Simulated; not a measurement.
**HOs2: a trial structure relaxed**

Aim: relax HOs2 from this start, beta-cristobalite type (Fd-3m, No. 227), and see where it ends.

Computed with an electronic-structure code (DFT PBE, scalar-relativistic, plane waves, PAW, unless a step's input says otherwise).

## Step 1: The structure to begin with

Symmetry: Fd-3m, No. 227, cubic system. The conventional cell has a = 7.063 Å, b = 7.063 Å, c = 7.063 Å, α = 90.00°, β = 90.00°, γ = 90.00°. Around H (site symmetry -43m) lie 4 Os at 1.53 Å. Around Os (site symmetry -3m) lie 2 H at 1.53 Å.

As a file:

```cif
data_structure
_symmetry_space_group_name_H-M 'Fd-3m:1'
_symmetry_Int_Tables_number 227
_cell_length_a 7.0633
_cell_length_b 7.0633
_cell_length_c 7.0633
_cell_angle_alpha 90.000
_cell_angle_beta 90.000
_cell_angle_gamma 90.000
_cell_volume 352.39
loop_
_atom_site_label
_atom_site_type_symbol
_atom_site_symmetry_multiplicity
_atom_site_Wyckoff_symbol
_atom_site_fract_x
_atom_site_fract_y
_atom_site_fract_z
_atom_site_occupancy
H1 H 8 a 0.50000 0.00000 0.50000 1
Os1 Os 16 c 0.12500 0.12500 0.12500 1
```

## Step 2: Quick check of gap, pressure and forces

Input file input.yaml:

```yaml
crystal:
  lattice:
    - [0.0, 3.5316560319, 3.5316560319]
    - [3.5316560319, 0.0, 3.5316560319]
    - [3.5316560319, 3.5316560319, 0.0]
  atoms:
    - { symbol: H, position: [0.5, 0.5, 0.5] }
    - { symbol: H, position: [0.75, 0.75, 0.75] }
    - { symbol: Os, position: [0.625, 0.625, 0.625] }
    - { symbol: Os, position: [0.125, 0.625, 0.625] }
    - { symbol: Os, position: [0.625, 0.625, 0.125] }
    - { symbol: Os, position: [0.625, 0.125, 0.625] }
basis:
  ecutwfc: 420
kpoints:
  mp_grid: { grid: [4, 4, 4] }
hamiltonian:
  xc: pbe
scf:
  occupations: { method: gaussian, width: 0.1 }
  lower_state_search: "off"
output:
  forces: true
  stress: true
  eigenvalues: true
```

Command:

```bash
$ dft run input.yaml --threads 1 --pin off --max-ram 2560MiB --backend cpu --events-out ev --progress --plain --runs-dir out
```

Output, shortened:

```text
Warning: RAYON_NUM_THREADS=1 ignored (pool sized by the plan → 1); use --threads N
[...]
Pseudopotentials: kind: paw
Pseudopotential: H, paw, valence charge 1, recommended cutoff 420 eV (normal), H.paw
Pseudopotential: Os, paw, valence charge 16, recommended cutoff 420 eV (normal), Os.paw
Functional definition: PBE
[...]
Crystal: 6 atoms, lattice volume = 88.098 Å³
Basis set: ecut = 420 eV, 1759 PW (Γ), exchange–correlation on 72×72×72 points (8 copies of the dense FFT grid, shifted against one another)
Bands: 40, of which v1, the nominal top of the filled ones, is band 33 counted from 1 (32 counted from 0)
Symmetry: 48 space group operations
Space group: Fd-3m (ITA 227), of the structure as read, at distance tolerance 4.4e-5 Å
k-points: 8 of 64
[...]
SCF iter   1: F=—  HF=-45553.713885 eV  |F-HF|=—  |Δ(HF+E_count)|=         —  Δρ=4.19e-2  dr2=8.94e-1  ethr=1.77e-3  ⟨swp⟩=6.6  Hψ=1243  notcnv=0
[...]
SCF iter   6: F=-45553.400991 eV  HF=-45553.400991 eV  |F-HF|=1.12e-7  |Δ(HF+E_count)|=   4.78e-6  Δρ=1.08e-5  dr2=4.82e-8  ethr=1.52e-10  ⟨swp⟩=8.4  Hψ=1594  notcnv=0
[...]
SCF converged after 6 iterations
Free energy (F): -45553.400991 eV
[...]
E sigma→0 (E₀):  -45553.386981 eV
Entropy (-TS):   -0.028020 eV (-4.670 meV/atom)
Fermi energy:    14.696602 eV
[...]
--- Forces (eV/Å), atoms counted from 1 ---
  atom   1  H      0.00000000    -0.00000000     0.00000000
  atom   2  H      0.00000000    -0.00000000    -0.00000000
  atom   3  Os     0.00000000    -0.00000000     0.00000000
  atom   4  Os     0.00000000    -0.00000000     0.00000000
  atom   5  Os     0.00000000    -0.00000000    -0.00000000
  atom   6  Os     0.00000000     0.00000000    -0.00000000
[...]
--- Stress (GPa, compression-positive) ---
       56.001587      -0.000000       0.000000
       -0.000000      56.001587      -0.000000
       -0.000000       0.000000      56.001587
  P = ⅓ Tr σ = 56.0016 GPa (560.016 kbar)
--- Band table (eV; the first three rows and the last of 8) ---
[...]
```

Run time: 1.8 s. Hardware: 1 thread of Intel Xeon at 2.70GHz, shared host; peak memory 0.35 GiB.

The probe gives pressure 56.0 GPa, largest force 0.00 eV/Å, gap on this mesh none (metal). With stress or forces this large, a rough relaxation on a coarse mesh goes ahead of the careful one.

## Step 3: A loose first relaxation

Changes to input.yaml since step 2:

```diff
@@ -25 +25,6 @@
   eigenvalues: true
+relax:
+  adjacent_minimum: "off"
+  f_tol: 0.04
+  max_steps: 70
+  cell: { stress_tol: 0.4 }
```

Command:

```bash
$ dft run input.yaml --threads 1 --pin off --max-ram 2560MiB --backend cpu --events-out ev --progress --plain --runs-dir out
```

Output:

```text
Warning: RAYON_NUM_THREADS=1 ignored (pool sized by the plan → 1); use --threads N
Engine: dft, x86_64-unknown-linux-gnu
[... 4 set-up lines as earlier in the session ...]
  parameter kappa = 0.804
  parameter beta = 0.06672455060314922
  exchange = pbe_x(kappa = kappa, mu = beta*pi^2/3)
  correlation = pbe_c(beta = beta)
Crystal: 6 atoms, lattice volume = 88.098 Å³
Basis set: ecut = 420 eV, 1759 PW (Γ), exchange–correlation on 72×72×72 points (8 copies of the dense FFT grid, shifted against one another)
Bands: 40, of which v1, the nominal top of the filled ones, is band 33 counted from 1 (32 counted from 0)
[... 2 set-up lines as earlier in the session ...]
k-points: 8 of 64
Non-local potential: H, projectors of the file, l = 0: 2, l = 1: 1
Non-local potential: Os, projectors of the file, l = 0: 3, l = 1: 2, l = 2: 2, l = 3: 1
PAW form: soft (Blöchl's): semilocal exchange-correlation on the pseudo side does not see the compensation charge
PAW one-centre angular grid: H, 110 points (default); XC on 64 Gauss nodes
PAW one-centre angular grid: Os, 590 points (default); XC on 64 Gauss nodes
Initial density: superposition of atomic densities (neutral atoms: chi_scale 0, normalization atom), corrected by the library's trained network
Initial wavefunctions: pseudopotential atomic-orbital guess
Functional: x = pbe(κ = 0.804, μ = 0.2195149727645171), c = pbe(β = 0.06672455060314922)
SCF iter   1: F=—  HF=-45553.713885 eV  |F-HF|=—  |Δ(HF+E_count)|=         —  Δρ=4.19e-2  dr2=8.94e-1  ethr=1.77e-3  ⟨swp⟩=6.6  Hψ=1243  notcnv=0
preconditioner: auto → LDOS  [metal: Δε(μ)=0.026 eV  Ē_g=6.106 eV  σ=0.100 eV  W_gap=0.14  n_scr=26 (ndim 8)  ℏωp=23.1 eV  f_vac=0.103  D(μ)=6.78/eV (n_scr^D=64)  β→1.0]
SCF iter   2: F=—  HF=-45553.483938 eV  |F-HF|=—  |Δ(HF+E_count)|=   2.30e-1  Δρ=2.20e-2  dr2=2.57e-1  ethr=1.36e-3  ⟨swp⟩=2.5  Hψ=727  notcnv=0  defer=15
SCF iter   3: F=—  HF=-45553.401201 eV  |F-HF|=—  |Δ(HF+E_count)|=   8.27e-2  Δρ=2.11e-3  dr2=2.49e-3  ethr=3.89e-4  ⟨swp⟩=2.9  Hψ=607  notcnv=0  defer=15
SCF iter   4: F=—  HF=-45553.400940 eV  |F-HF|=—  |Δ(HF+E_count)|=   2.61e-4  Δρ=2.77e-4  dr2=6.43e-5  ethr=3.77e-6  ⟨swp⟩=2.2  Hψ=507  notcnv=0  defer=15
SCF iter   5: F=—  HF=-45553.400986 eV  |F-HF|=—  |Δ(HF+E_count)|=   4.61e-5  Δρ=8.26e-5  dr2=2.88e-6  ethr=9.75e-8  ⟨swp⟩=3.0  Hψ=656  notcnv=0  defer=15
SCF iter   6: F=-45553.400991 eV  HF=-45553.400991 eV  |F-HF|=1.12e-7  |Δ(HF+E_count)|=   4.78e-6  Δρ=1.09e-5  dr2=4.84e-8  ethr=1.52e-10  ⟨swp⟩=8.4  Hψ=1592  notcnv=0
SCF 1 converged in 6 iterations: F = -45553.400991 eV  dr2 = 4.84e-8
relax step   1: F+E_penalty+E_count = -45553.40099128 eV  Δ(F+E_penalty+E_count) = +0.000e0 eV  max|allowed force component| = 2.506e-18 eV/Å  Δτ_max = 0.0000 Å  P = +56.002 GPa  Ω = 88.098 Å³  (6 SCF iters, dr2 threshold 1.00e-7 eV, accepted)
Crystal: 6 atoms, lattice volume = 101.620 Å³
Basis set: ecut = 420 eV, 1989 PW (Γ), exchange–correlation on 72×72×72 points (8 copies of the dense FFT grid, shifted against one another)
Initial density: handed on by an earlier stage of this run
Initial wavefunctions: those handed on with the density
iter 1 solved again at ethr=6.24e-4 eV; its pass at ethr=3.10e-3 eV (dr2=4.12e-1 eV) is discarded
SCF iter   1: F=—  HF=-45556.426859 eV  |F-HF|=—  |Δ(HF+E_count)|=         —  Δρ=1.70e-2  dr2=4.17e-1  ethr=6.24e-4  ⟨swp⟩=1.0  Hψ=1535  notcnv=0
preconditioner: auto → LDOS  [insulator: Δε(μ)=0.156 eV  Ē_g=5.066 eV  σ=0.100 eV  W_gap=0.64  n_scr=26 (ndim 8)  ℏωp=21.5 eV  f_vac=0.144  D(μ)=5.61/eV (n_scr^D=58)  ε∞_Penn≈19.0  β→1.0]
SCF iter   2: F=—  HF=-45556.317298 eV  |F-HF|=—  |Δ(HF+E_count)|=   1.10e-1  Δρ=1.22e-2  dr2=1.17e-1  ethr=6.24e-4  ⟨swp⟩=2.6  Hψ=563  notcnv=0
SCF iter   3: F=—  HF=-45556.289252 eV  |F-HF|=—  |Δ(HF+E_count)|=   2.80e-2  Δρ=1.98e-3  dr2=3.93e-3  ethr=1.77e-4  ⟨swp⟩=2.1  Hψ=577  notcnv=0  defer=12
SCF iter   4: F=—  HF=-45556.288636 eV  |F-HF|=—  |Δ(HF+E_count)|=   6.15e-4  Δρ=2.79e-4  dr2=1.02e-4  ethr=5.95e-6  ⟨swp⟩=2.2  Hψ=469  notcnv=0  defer=12
SCF iter   5: F=—  HF=-45556.288673 eV  |F-HF|=—  |Δ(HF+E_count)|=   3.64e-5  Δρ=7.80e-5  dr2=3.41e-6  ethr=1.55e-7  ⟨swp⟩=2.0  Hψ=441  notcnv=0  defer=12
SCF iter   6: F=-45556.288676 eV  HF=-45556.288676 eV  |F-HF|=7.23e-8  |Δ(HF+E_count)|=   3.10e-6  Δρ=1.66e-5  dr2=2.33e-7  ethr=9.09e-10  ⟨swp⟩=9.4  Hψ=1477  notcnv=0
SCF 2 converged in 6 iterations: F = -45556.288676 eV  dr2 = 2.33e-7
relax step   2: F+E_penalty+E_count = -45556.28867571 eV  Δ(F+E_penalty+E_count) = -2.888e0 eV  max|allowed force component| = 1.927e-18 eV/Å  Δτ_max = 0.0000 Å  P = +17.164 GPa  Ω = 101.620 Å³  energy of the carried Pulay correction = -1.340e-2 eV  (6 SCF iters, dr2 threshold 6.00e-7 eV, accepted)
Crystal: 6 atoms, lattice volume = 108.998 Å³
Basis set: ecut = 420 eV, 2109 PW (Γ), exchange–correlation on 72×72×72 points (8 copies of the dense FFT grid, shifted against one another)
iter 1 solved again at ethr=1.10e-4 eV; its pass at ethr=3.10e-3 eV (dr2=7.25e-2 eV) is discarded
SCF iter   1: F=—  HF=-45556.794428 eV  |F-HF|=—  |Δ(HF+E_count)|=         —  Δρ=7.40e-3  dr2=7.63e-2  ethr=1.10e-4  ⟨swp⟩=2.0  Hψ=1394  notcnv=0
preconditioner: auto → LDOS  [insulator: Δε(μ)=0.116 eV  Ē_g=4.718 eV  σ=0.100 eV  W_gap=0.54  n_scr=26 (ndim 8)  ℏωp=20.7 eV  f_vac=0.153  D(μ)=7.86/eV (n_scr^D=88)  ε∞_Penn≈20.3  β→1.0]
SCF iter   2: F=—  HF=-45556.773746 eV  |F-HF|=—  |Δ(HF+E_count)|=   2.07e-2  Δρ=5.46e-3  dr2=2.04e-2  ethr=1.10e-4  ⟨swp⟩=2.2  Hψ=535  notcnv=0
SCF iter   3: F=—  HF=-45556.768690 eV  |F-HF|=—  |Δ(HF+E_count)|=   5.06e-3  Δρ=1.05e-3  dr2=1.09e-3  ethr=3.09e-5  ⟨swp⟩=3.0  Hψ=629  notcnv=0
SCF iter   4: F=—  HF=-45556.768434 eV  |F-HF|=—  |Δ(HF+E_count)|=   2.56e-4  Δρ=1.60e-4  dr2=3.30e-5  ethr=1.65e-6  ⟨swp⟩=2.0  Hψ=439  notcnv=0
SCF iter   5: F=—  HF=-45556.768437 eV  |F-HF|=—  |Δ(HF+E_count)|=   2.80e-6  Δρ=3.84e-5  dr2=1.02e-6  ethr=4.99e-8  ⟨swp⟩=2.0  Hψ=445  notcnv=0
SCF iter   6: F=-45556.768438 eV  HF=-45556.768438 eV  |F-HF|=3.20e-8  |Δ(HF+E_count)|=   5.73e-7  Δρ=8.32e-6  dr2=6.46e-8  ethr=9.09e-10  ⟨swp⟩=7.8  Hψ=1294  notcnv=0
SCF 3 converged in 6 iterations: F = -45556.768438 eV  dr2 = 6.46e-8
relax step   3: F+E_penalty+E_count = -45556.76843761 eV  Δ(F+E_penalty+E_count) = -4.798e-1 eV  max|allowed force component| = 3.325e-18 eV/Å  Δτ_max = 0.0000 Å  P = +4.681 GPa  Ω = 108.998 Å³  energy of the carried Pulay correction = -1.994e-2 eV  (6 SCF iters, dr2 threshold 6.00e-7 eV, accepted)
Crystal: 6 atoms, lattice volume = 112.790 Å³
Basis set: ecut = 420 eV, 2229 PW (Γ), exchange–correlation on 72×72×72 points (8 copies of the dense FFT grid, shifted against one another)
iter 1 solved again at ethr=2.37e-5 eV; its pass at ethr=3.10e-3 eV (dr2=1.56e-2 eV) is discarded
SCF iter   1: F=—  HF=-45556.821447 eV  |F-HF|=—  |Δ(HF+E_count)|=         —  Δρ=3.43e-3  dr2=1.62e-2  ethr=2.37e-5  ⟨swp⟩=2.0  Hψ=1434  notcnv=0
preconditioner: auto → LDOS  [metal: Δε(μ)=0.095 eV  Ē_g=4.556 eV  σ=0.100 eV  W_gap=0.47  n_scr=26 (ndim 8)  ℏωp=20.4 eV  f_vac=0.160  D(μ)=8.93/eV (n_scr^D=112)  β→1.0]
SCF iter   2: F=—  HF=-45556.817124 eV  |F-HF|=—  |Δ(HF+E_count)|=   4.32e-3  Δρ=2.61e-3  dr2=4.61e-3  ethr=2.37e-5  ⟨swp⟩=2.4  Hψ=522  notcnv=0
SCF iter   3: F=—  HF=-45556.815959 eV  |F-HF|=—  |Δ(HF+E_count)|=   1.16e-3  Δρ=5.12e-4  dr2=2.66e-4  ethr=6.98e-6  ⟨swp⟩=3.0  Hψ=646  notcnv=0
SCF iter   4: F=—  HF=-45556.815896 eV  |F-HF|=—  |Δ(HF+E_count)|=   6.25e-5  Δρ=7.82e-5  dr2=7.83e-6  ethr=4.04e-7  ⟨swp⟩=2.0  Hψ=439  notcnv=0
SCF iter   5: F=-45556.815897 eV  HF=-45556.815897 eV  |F-HF|=2.07e-9  |Δ(HF+E_count)|=   2.31e-7  Δρ=1.83e-5  dr2=2.53e-7  ethr=9.09e-10  ⟨swp⟩=5.9  Hψ=1479  notcnv=0
SCF 4 converged in 5 iterations: F = -45556.815897 eV  dr2 = 2.53e-7
relax step   4: F+E_penalty+E_count = -45556.81589670 eV  Δ(F+E_penalty+E_count) = -4.746e-2 eV  max|allowed force component| = 1.687e-18 eV/Å  Δτ_max = 0.0000 Å  P = -0.263 GPa  Ω = 112.790 Å³  energy of the carried Pulay correction = -2.312e-2 eV  (5 SCF iters, dr2 threshold 6.00e-7 eV, accepted)
Basis set: ecut = 420 eV, 2229 PW (Γ), exchange–correlation on 80×80×80 points (8 copies of the dense FFT grid, shifted against one another)
Initial wavefunctions: pseudopotential atomic-orbital guess (no wavefunctions were taken with the density)
iter 1 solved again at ethr=9.40e-7 eV; its pass at ethr=3.10e-3 eV (dr2=6.21e-4 eV) is discarded
SCF iter   1: F=—  HF=-45556.831679 eV  |F-HF|=—  |Δ(HF+E_count)|=         —  Δρ=1.50e-3  dr2=2.06e-4  ethr=9.40e-7  ⟨swp⟩=3.1  Hψ=1978  notcnv=0
preconditioner: auto → LDOS  [metal: Δε(μ)=0.084 eV  Ē_g=4.571 eV  σ=0.100 eV  W_gap=0.43  n_scr=26 (ndim 8)  ℏωp=20.4 eV  f_vac=0.158  D(μ)=9.11/eV (n_scr^D=112)  β→1.0]
SCF iter   2: F=—  HF=-45556.851713 eV  |F-HF|=—  |Δ(HF+E_count)|=   2.00e-2  Δρ=2.28e-4  dr2=7.08e-5  ethr=3.12e-7  ⟨swp⟩=2.8  Hψ=646  notcnv=0
SCF iter   3: F=—  HF=-45556.851671 eV  |F-HF|=—  |Δ(HF+E_count)|=   4.18e-5  Δρ=5.88e-5  dr2=1.73e-6  ethr=1.07e-7  ⟨swp⟩=3.0  Hψ=615  notcnv=0
SCF iter   4: F=—  HF=-45556.851687 eV  |F-HF|=—  |Δ(HF+E_count)|=   1.63e-5  Δρ=1.77e-5  dr2=4.08e-7  ethr=2.62e-9  ⟨swp⟩=2.1  Hψ=529  notcnv=0
SCF iter   5: F=—  HF=-45556.851687 eV  |F-HF|=—  |Δ(HF+E_count)|=   3.64e-8  Δρ=1.07e-5  dr2=1.58e-7  ethr=6.19e-10  ⟨swp⟩=2.5  Hψ=513  notcnv=0
SCF iter   6: F=—  HF=-45556.851687 eV  |F-HF|=—  |Δ(HF+E_count)|=   3.25e-8  Δρ=2.29e-6  dr2=8.96e-9  ethr=2.39e-10  ⟨swp⟩=2.0  Hψ=411  notcnv=0
SCF iter   7: F=-45556.851687 eV  HF=-45556.851687 eV  |F-HF|=6.55e-11  |Δ(HF+E_count)|=   1.58e-9  Δρ=3.07e-7  dr2=1.66e-10  ethr=5.82e-12  ⟨swp⟩=5.4  Hψ=1134  notcnv=0
SCF 5 converged in 7 iterations: F = -45556.851687 eV  dr2 = 1.66e-10
relax step   5: F+E_penalty+E_count = -45556.85168702 eV  Δ(F+E_penalty+E_count) = -3.579e-2 eV  max|allowed force component| = 2.650e-18 eV/Å  Δτ_max = 0.0000 Å  P = +0.198 GPa  Ω = 112.790 Å³  stress off target by 1.98e-1 GPa  SCF on the basis re-selected at this cell (its energy is not comparable with the rows above)  (7 SCF iters)
basis re-selected at this cell: Δ(F+E_penalty+E_count) = -3.579e-2 eV, ΔP = +0.461 GPa vs the last step (what re-selecting the basis moved, of the pressure what is left beyond the Pulay correction that the steps carried, after the strain that the cell walked since its last selection, with what the two solves' SCF thresholds leave and, on support functions, any second-order correction that the steps lacked; it is no measure of the basis error at this ecutwfc). The dense FFT grid was sized anew with the basis: this SCF ran on 40×40×40 points, the steps before it on 36×36×36, so part of this shift can come from that change (see relax.cell in the input reference). This SCF's stress stands 1.98e-1 GPa from its target on what of the cell is left free (relax.cell.stress_tol is 4.00e-1 GPa) and its largest allowed force component is 2.65e-18 eV/Å (relax.f_tol is 4.00e-2 eV/Å): within both
SCF converged after 7 iterations
Free energy (F): -45556.851687 eV
Harris-Foulkes:  -45556.851687 eV  (|F-HF|=6.55e-11)
Internal energy: -45556.806249 eV  (E = F + TS)
E sigma→0 (E₀):  -45556.828968 eV
Entropy (-TS):   -0.045438 eV (-7.573 meV/atom)
Fermi energy:    10.222917 eV
--- Per-component energies (eV) ---
  E_band       = -1210.428061
  E_kinetic    = 2273.673324
  E_local      = -7926.620699  (includes V_loc(G=0)·N_el)
  E_nonlocal   = -1.718329
  E_hartree    = 3215.299407
  E_xc         = -1075.428504
  E_vxc        = -1146.399070  (∫ρ·V_xc dr)
  E_paw        = -36048.765839  (= ΣΔE_a)
  E_vpaw       = -839.960076  (= ΣTr[D̂ρ^β])
  E_aug_tail   = -0.003312  (compensation charges beyond the density's cutoff)
  E_ewald      = -5993.242298
  E_smearing   = -0.045438  (= −TS)
  E_closure    = 0.000000  (closes the sum)
  Σ components = -45556.851687   (vs F -45556.851687, Δ=0.00e0)
--- Forces (eV/Å), atoms counted from 1 ---
  atom   1  H     -0.00000000     0.00000000     0.00000000
  atom   2  H      0.00000000    -0.00000000    -0.00000000
  atom   3  Os     0.00000000    -0.00000000    -0.00000000
  atom   4  Os     0.00000000    -0.00000000     0.00000000
  atom   5  Os     0.00000000     0.00000000    -0.00000000
  atom   6  Os     0.00000000    -0.00000000    -0.00000000
  max |Σ_I F_I| component: 5.78e-19 eV/Å
--- Stress (GPa, compression-positive) ---
        0.198439      -0.000000       0.000000
        0.000000       0.198439      -0.000000
        0.000000      -0.000000       0.198439
  P = ⅓ Tr σ = 0.1984 GPa (1.984 kbar)
--- Band table (eV; the first three rows and the last of 8) ---
  k-point 0: bands = ["-75.7647", "-75.6950", "-75.6950", "-75.6950", "-36.1466", "-35.4177", "-35.4177", "-35.4177", "-35.1538", "-35.1538", "-34.9271", "-34.9271", "-34.9271", "-34.8550", "-34.8550", "-34.8550", "-3.1260", "4.4859", "4.8775", "4.8775", "4.8775", "5.7141", "6.6469", "6.6469", "7.5452", "7.5452", "7.5452", "10.3489", "10.3489", "10.3489", "10.7206", "10.7206", "10.7206", "10.9421", "10.9421", "13.3154", "13.3154", "13.3154", "13.3207", "13.3207"]
  k-point 1: bands = ["-75.7574", "-75.7023", "-75.6950", "-75.6950", "-36.0563", "-35.4314", "-35.3882", "-35.3882", "-35.1334", "-35.1334", "-35.0165", "-34.9507", "-34.9507", "-34.8841", "-34.8841", "-34.8550", "-2.6051", "2.8578", "5.2663", "5.2663", "5.5557", "6.1763", "6.8956", "6.8956", "7.5694", "7.9040", "7.9040", "9.8289", "9.8289", "10.1560", "10.2418", "10.2418", "10.6875", "10.7109", "10.7109", "11.3166", "11.3166", "12.2532", "13.3204", "14.6901"]
  k-point 2: bands = ["-75.7473", "-75.7125", "-75.6950", "-75.6950", "-35.9400", "-35.4618", "-35.3575", "-35.3575", "-35.1150", "-35.0690", "-35.0690", "-35.0350", "-35.0350", "-34.8977", "-34.8977", "-34.8550", "-1.8577", "1.5475", "5.6949", "5.6949", "5.7444", "6.8506", "7.8763", "7.8763", "8.0165", "8.0165", "8.1443", "8.5175", "9.0359", "9.0359", "9.2536", "9.2536", "10.2418", "10.2418", "10.6548", "10.8827", "10.8827", "12.2267", "13.3201", "14.9866"]
  k-point 7: bands = ["-75.7299", "-75.7299", "-75.6950", "-75.6950", "-35.7159", "-35.7159", "-35.2845", "-35.2845", "-35.1191", "-35.1191", "-35.0569", "-35.0569", "-34.9530", "-34.9530", "-34.9219", "-34.9219", "-0.3585", "-0.3585", "6.2844", "6.2844", "6.9473", "6.9473", "7.3518", "7.3518", "8.1942", "8.1942", "8.4321", "8.4321", "8.7055", "8.7055", "9.4908", "9.4908", "9.7738", "9.7738", "10.4822", "10.4822", "11.0910", "11.0910", "12.2983", "12.2983"]
--- Relaxed structure (4 steps of the walk, 4 accepted, 1 SCFs on fresh bases) ---
  F+E_penalty+E_count = -45556.85168702 eV   max|allowed force component| = 2.650e-18 eV/Å   (the final SCF, on the basis selected at the relaxed cell)
  cell:  # Å, volume = 112.7901 Å³
    - [5.594513234669439e-34, 3.83483764683023, 3.83483764683023]
    - [3.83483764683023, 9.69160286401733e-34, 3.83483764683023]
    - [3.83483764683023, 3.83483764683023, -9.171669659212062e-34]
  atoms:
    - { symbol: H, position: [0.5, 0.5, 0.5] }
    - { symbol: H, position: [0.7500000000000002, 0.7500000000000002, 0.7500000000000002] }
    - { symbol: Os, position: [0.625, 0.625, 0.625] }
    - { symbol: Os, position: [0.12499999999999989, 0.625, 0.625] }
    - { symbol: Os, position: [0.625, 0.625, 0.12499999999999989] }
    - { symbol: Os, position: [0.625, 0.12499999999999989, 0.625] }
```

It took 9.6 s on 1 thread of Intel Xeon at 2.70GHz, shared host; peak memory 0.4 GiB.

Step by step:

| step | energy from step 1 (eV/cell) | largest force component (eV/Å) | pressure (GPa) | volume (Å³) |
| --- | --- | --- | --- | --- |
| 1 | 0.0000 | 0.0000 | 56.00 | 88.10 |
| 2 | -2.8877 | 0.0000 | 17.16 | 101.62 |
| 3 | -3.3674 | 0.0000 | 4.68 | 109.00 |
| 4 | -3.4149 | 0.0000 | -0.26 | 112.79 |
| 5 | -3.4507 | 0.0000 | 0.20 | 112.79 |

Step 1 is the start. Step 5 repeats the geometry before it on a plane-wave basis chosen anew for that cell, so its energy need not be comparable with the rows above.

Lengths and angles in the start's conventional setting:

|  | before | after | change |
| --- | --- | --- | --- |
| a (Å) | 7.063 | 7.670 | +8.6 % |
| b (Å) | 7.063 | 7.670 | +8.6 % |
| c (Å) | 7.063 | 7.670 | +8.6 % |
| volume (Å³/atom) | 14.68 | 18.80 | +28.0 % |
| shortest distance (Å) | 1.529 | 1.661 | +8.6 % |
| space group (0.01 Å) | Fd-3m | Fd-3m | same |

The run keeps the 48 symmetry operations of the start, so it could not have lowered the symmetry.

(Continued in part 2 of 2.)
